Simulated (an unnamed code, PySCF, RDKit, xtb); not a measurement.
# Isomers of GeHBr3, a sample narrowed down, part 2 of 2

A sample of isomers of GeHBr3 is drawn. Aim: find which of them has the lowest free energy at 298.15 K, then its properties. The sample is small against all isomers, and the most stable one of this formula need not be in it.

xtb, the unnamed code and PySCF; isolated molecules. Earlier steps stand in the parts before.

### 14 Electronic excitations (TD-PBE0/def2-SVPD)

An in-house driver calls PySCF's response routines at TD-PBE0/def2-SVPD; it has no typed input.

Output:

```text
coarse grid: 31888 points
cycle   1  E = -9797.8034864649  dE = -3.430e+00  |g| = 5.445e-01  |ddm| = 3.071e+00
cycle   2  E = -9797.7329076967  dE =  7.058e-02  |g| = 7.801e-01  |ddm| = 1.561e+00
cycle   3  E = -9797.8606212866  dE = -1.277e-01  |g| = 7.933e-02  |ddm| = 9.576e-01
cycle   4  E = -9797.8616004718  dE = -9.792e-04  |g| = 1.403e-02  |ddm| = 8.397e-02
cycle   5  E = -9797.8616548364  dE = -5.436e-05  |g| = 3.869e-03  |ddm| = 2.558e-02
cycle   6  E = -9797.8616598013  dE = -4.965e-06  |g| = 2.782e-04  |ddm| = 5.661e-03
final grid: 57632 points
cycle   7  E = -9797.8615483134  dE = -5.756e-08  |g| = 2.364e-04  |ddm| = 1.423e-03
cycle   8  E = -9797.8615483150  dE = -1.643e-09  |g| = 2.172e-04  |ddm| = 3.453e-04
cycle   9  E = -9797.8615483209  dE = -5.808e-09  |g| = 8.018e-06  |ddm| = 1.538e-04
cycle  10  E = -9797.8615483209  dE = -6.912e-11  |g| = 3.922e-06  |ddm| = 1.684e-05
converged SCF energy = -9797.8615483209

Static polarisability (au): isotropic 95.792, principal 77.384 104.995 104.996

Singlet excitations
state   eV       nm        f      main configurations
  1   5.0735    244.4   0.00000   H->L 0.99
  2   5.4137    229.0   0.02808   H-1->L 0.93
  3   5.4138    229.0   0.02809   H-2->L 0.93
  4   5.4833    226.1   0.01935   H-3->L 0.98
  5   5.7644    215.1   0.01836   H-4->L 0.51, H-5->L 0.45
  6   5.7644    215.1   0.01837   H-5->L 0.51, H-4->L 0.45
  7   6.8067    182.2   0.01160   H->L+1 0.88
  8   6.8067    182.2   0.01159   H->L+2 0.88

Triplet excitations (Tamm-Dancoff, eV): 4.7109 4.9049 4.9049
```

The roots found:

```tsv
excited state	energy (eV)	strength
1	5.074	0.0000
2	5.414	0.0281
3	5.414	0.0281
4	5.483	0.0193
5	5.764	0.0184
6	5.764	0.0184
7	6.807	0.0116
8	6.807	0.0116
```

### 15 NMR shieldings (GIAO PBE0/pcSseg-1)

An in-house driver calls PySCF's response routines at GIAO PBE0/pcSseg-1; it has no typed input.

Output:

```text
coarse grid: 31888 points
cycle   1  E = -9797.8932785406  dE = -3.898e+00  |g| = 1.492e+00  |ddm| = 2.753e+00
cycle   2  E = -9797.8137178817  dE =  7.956e-02  |g| = 1.239e+00  |ddm| = 1.468e+00
cycle   3  E = -9797.9741818681  dE = -1.605e-01  |g| = 4.104e-01  |ddm| = 1.199e+00
cycle   4  E = -9798.0030266605  dE = -2.884e-02  |g| = 7.842e-02  |ddm| = 3.866e-01
cycle   5  E = -9798.0037448503  dE = -7.182e-04  |g| = 8.853e-03  |ddm| = 6.812e-02
cycle   6  E = -9798.0037624680  dE = -1.762e-05  |g| = 2.392e-03  |ddm| = 1.391e-02
cycle   7  E = -9798.0037644777  dE = -2.010e-06  |g| = 2.867e-04  |ddm| = 3.430e-03
final grid: 57632 points
cycle   8  E = -9798.0036762502  dE = -4.620e-08  |g| = 2.923e-04  |ddm| = 7.869e-04
cycle   9  E = -9798.0036762321  dE =  1.812e-08  |g| = 3.802e-04  |ddm| = 6.989e-04
cycle  10  E = -9798.0036762753  dE = -4.323e-08  |g| = 7.845e-05  |ddm| = 4.358e-04
cycle  11  E = -9798.0036762760  dE = -7.203e-10  |g| = 3.349e-06  |ddm| = 5.206e-05
converged SCF energy = -9798.0036762760

GIAO shielding tensors (ppm)
atom      isotropic    diamagn.    paramagn.     s11        s22        s33       span
  0 Br    2224.446    3121.801    -897.354   1800.705   2111.836   2760.797    960.091
  1 Br    2224.445    3121.560    -897.115   1800.703   2111.858   2760.773    960.070
  2 Br    2224.469    3121.853    -897.385   1800.734   2111.878   2760.794    960.060
  3 Ge    1165.107    2756.048   -1590.941   1051.847   1221.713   1221.760    169.913
  4 H       23.900      27.829      -3.929     17.461     17.462     36.776     19.315
```

Isotropic shieldings, averaged over atoms that the bond graph makes equivalent (absolute, not shifts; non-relativistic, which misses 10 ppm and more beside bromine and heavier atoms):

```tsv
atoms	shielding (ppm)
Br1, Br2, Br3	2224.5
Ge4	1165.1
H5	23.90
```

### 16 The cation at the same geometry (PBE0/def2-TZVPD)

Input file input.yaml:

```yaml
crystal:
  periodic: [false, false, false]
  atoms:
    - {symbol: Br, position_ang: [-2.040478, -0.325866, 4.200825]}
    - {symbol: Br, position_ang: [-0.993909, -3.680176, 2.951604]}
    - {symbol: Br, position_ang: [1.567482, -1.269293, 4.190252]}
    - {symbol: Ge, position_ang: [-0.415086, -1.467884, 3.062627]}
    - {symbol: H, position_ang: [-0.269939, -0.896922, 1.650772]}
basis:
  gaussian:
    orbitals: def2-TZVPD
total_charge: 1
magnetization:
  spin_polarized: true
  initial_magnetization: 1
hamiltonian:
  xc: pbe0
```

Started as:

```console
$ dft run input.yaml --threads 2 --pin off --max-ram 6090MiB --events-out events.jsonl --progress --plain --runs-dir runs
```

Output:

```text
Warning: RAYON_NUM_THREADS=2 ignored (pool sized by the plan → 2); use --threads N
[... 2 set-up lines as earlier in the session ...]
  parameter a = 0.25
  parameter kappa = 0.804
  parameter beta = 0.06672455060314922
  exchange = (1 - a)*pbe_x(kappa = kappa, mu = beta*pi^2/3) + a*exact_x
  correlation = pbe_c(beta = beta)
1517 factors; integrals over basis functions are off by at most 9.3e-4 eV
mean field evaluation 1: about -266634.7277 eV, gradient 1.3e1 eV
mean field evaluation 2: about -266635.0230 eV, gradient 1.2e1 eV
mean field evaluation 4: about -266635.3076 eV, gradient 6.8e-1 eV
mean field evaluation 8: about -266635.3776 eV, gradient 3.7e-1 eV
mean field evaluation 16: about -266635.3785 eV, gradient 1.2e-3 eV
mean field evaluation 32: about -266635.1767 eV, gradient 3.0e0 eV
mean field -266635.37850720 eV, -9798.6694281889 hartree, gradient 9.1e-6 eV, S^2 0.755622; 7 other end points of the search recorded, 0 dependent functions left out
reference -266635.37854448 eV, -9798.6694295589 hartree; 69, 68 occupied and 165, 166 virtual orbitals, 1517 factors
Total energy: -266635.37854448 eV, -9798.6694295589 hartree
```

It took 1.8 min on 2 threads of Arm Neoverse V1, shared host; peak memory 1.3 GiB.

Difference from the parent: 10.48 eV.

### 17 The anion at the same geometry (PBE0/def2-TZVPD)

Input file input.yaml:

```yaml
crystal:
  periodic: [false, false, false]
  atoms:
    - symbol: Br
      position_ang: [-2.040478, -0.325866, 4.200825]
    - symbol: Br
      position_ang: [-0.993909, -3.680176, 2.951604]
    - symbol: Br
      position_ang: [1.567482, -1.269293, 4.190252]
    - symbol: Ge
      position_ang: [-0.415086, -1.467884, 3.062627]
    - symbol: H
      position_ang: [-0.269939, -0.896922, 1.650772]
basis:
  gaussian:
    orbitals: def2-TZVPD
magnetization:
  spin_polarized: true
  initial_magnetization: 1
hamiltonian:
  xc: pbe0
total_charge: -1
scf:
  lower_state_search: "off"
```

Started as:

```console
$ dft run input.yaml --threads 2 --pin off --max-ram 6090MiB --events-out events.jsonl --progress --plain --runs-dir runs
```

Output (excerpt; [...] marks lines left out):

```text
Warning: RAYON_NUM_THREADS=2 ignored (pool sized by the plan → 2); use --threads N
[... 2 set-up lines as earlier in the session ...]
[...]
1517 factors; integrals over basis functions are off by at most 9.3e-4 eV
[...]
mean field -266646.44807759 eV, -9799.0762273976 hartree, gradient 4.6e-6 eV, S^2 0.752545; 0 other end points of the search recorded, 0 dependent functions left out
reference -266646.44811840 eV, -9799.0762288973 hartree; 70, 69 occupied and 164, 165 virtual orbitals, 1517 factors
Total energy: -266646.44811840 eV, -9799.0762288973 hartree
Checks for a lower state left out: stability, starts, cluster_reference, orbital_swaps, neighbouring_geometries, increment
```

It took 19 s on 2 threads of Arm Neoverse V1, shared host; peak memory 0.88 GiB.

Parent less the species with the added electron: 0.59 eV.

### 18 The triplet at the same geometry (PBE0/def2-TZVPD)

Input file input.yaml:

```yaml
crystal:
  periodic: [false, false, false]
  atoms:
    - {symbol: Br, position_ang: [-2.040478, -0.325866, 4.200825]}
    - {symbol: Br, position_ang: [-0.993909, -3.680176, 2.951604]}
    - {symbol: Br, position_ang: [1.567482, -1.269293, 4.190252]}
    - {symbol: Ge, position_ang: [-0.415086, -1.467884, 3.062627]}
    - {symbol: H, position_ang: [-0.269939, -0.896922, 1.650772]}
basis:
  gaussian: {orbitals: def2-TZVPD}
magnetization: {spin_polarized: true, initial_magnetization: 2}
hamiltonian: {xc: pbe0}
```

Started as:

```console
$ dft run input.yaml --threads 2 --pin off --max-ram 6090MiB --events-out events.jsonl --progress --plain --runs-dir runs
```

Output (excerpt; [...] marks lines left out):

```text
Warning: RAYON_NUM_THREADS=2 ignored (pool sized by the plan → 2); use --threads N
[... 2 set-up lines as earlier in the session ...]
[...]
1517 factors; integrals over basis functions are off by at most 9.3e-4 eV
[...]
mean field -266640.91158623 eV, -9798.8727650926 hartree, gradient 8.2e-6 eV, S^2 2.007210; 9 other end points of the search recorded, 0 dependent functions left out
reference -266640.91164896 eV, -9798.8727673979 hartree; 70, 68 occupied and 164, 166 virtual orbitals, 1517 factors
Total energy: -266640.91164896 eV, -9798.8727673979 hartree
```

Run time: 2.5 min. Hardware: 2 threads of Arm Neoverse V1, shared host; peak memory 1.4 GiB.

It lies 4.95 eV above the singlet.

### 19 Results

This closing draws on all 2 parts.

```
                                           quantity                                                                  value
                             lowest structure found                                           [Br][GeH]([Br])[Br], singlet
                                      next finalist                [Br][GeH]([Br])[Br], triplet, 78.9 kcal/mol higher in G
          share at equilibrium, among the finalists                                                                100.0 %
                                             funnel  2 starts, 1 minima at GFN2-xTB, 2 screening runs, 2 relaxed, 2 ranked
                    dipole moment (PBE0/def2-TZVPD)                                                                 1.14 D
                      HOMO energy (PBE0/def2-TZVPD)                                                               -8.63 eV
                      LUMO energy (PBE0/def2-TZVPD)                                                               -2.17 eV
                    HOMO–LUMO gap (PBE0/def2-TZVPD)                                                                6.47 eV
              lowest excitation (TD-PBE0/def2-SVPD)                                                    5.07 eV (f = 0.000)
lowest triplet excitation, same level, Tamm-Dancoff                                                                4.71 eV
                         vertical ionisation energy                                                               10.48 eV
                         vertical electron affinity                                                                0.59 eV
                      vertical triplet less singlet                                                               +4.95 eV
```

What this shows: `[Br][GeH]([Br])[Br]` comes out lowest. The search is not exhaustive (a finite list of starts, one conformer a finalist), so a lower isomer can't be ruled out. Only 1 drawn pattern was tried, so whole families of isomers are missing, and the result ranks this sample alone.
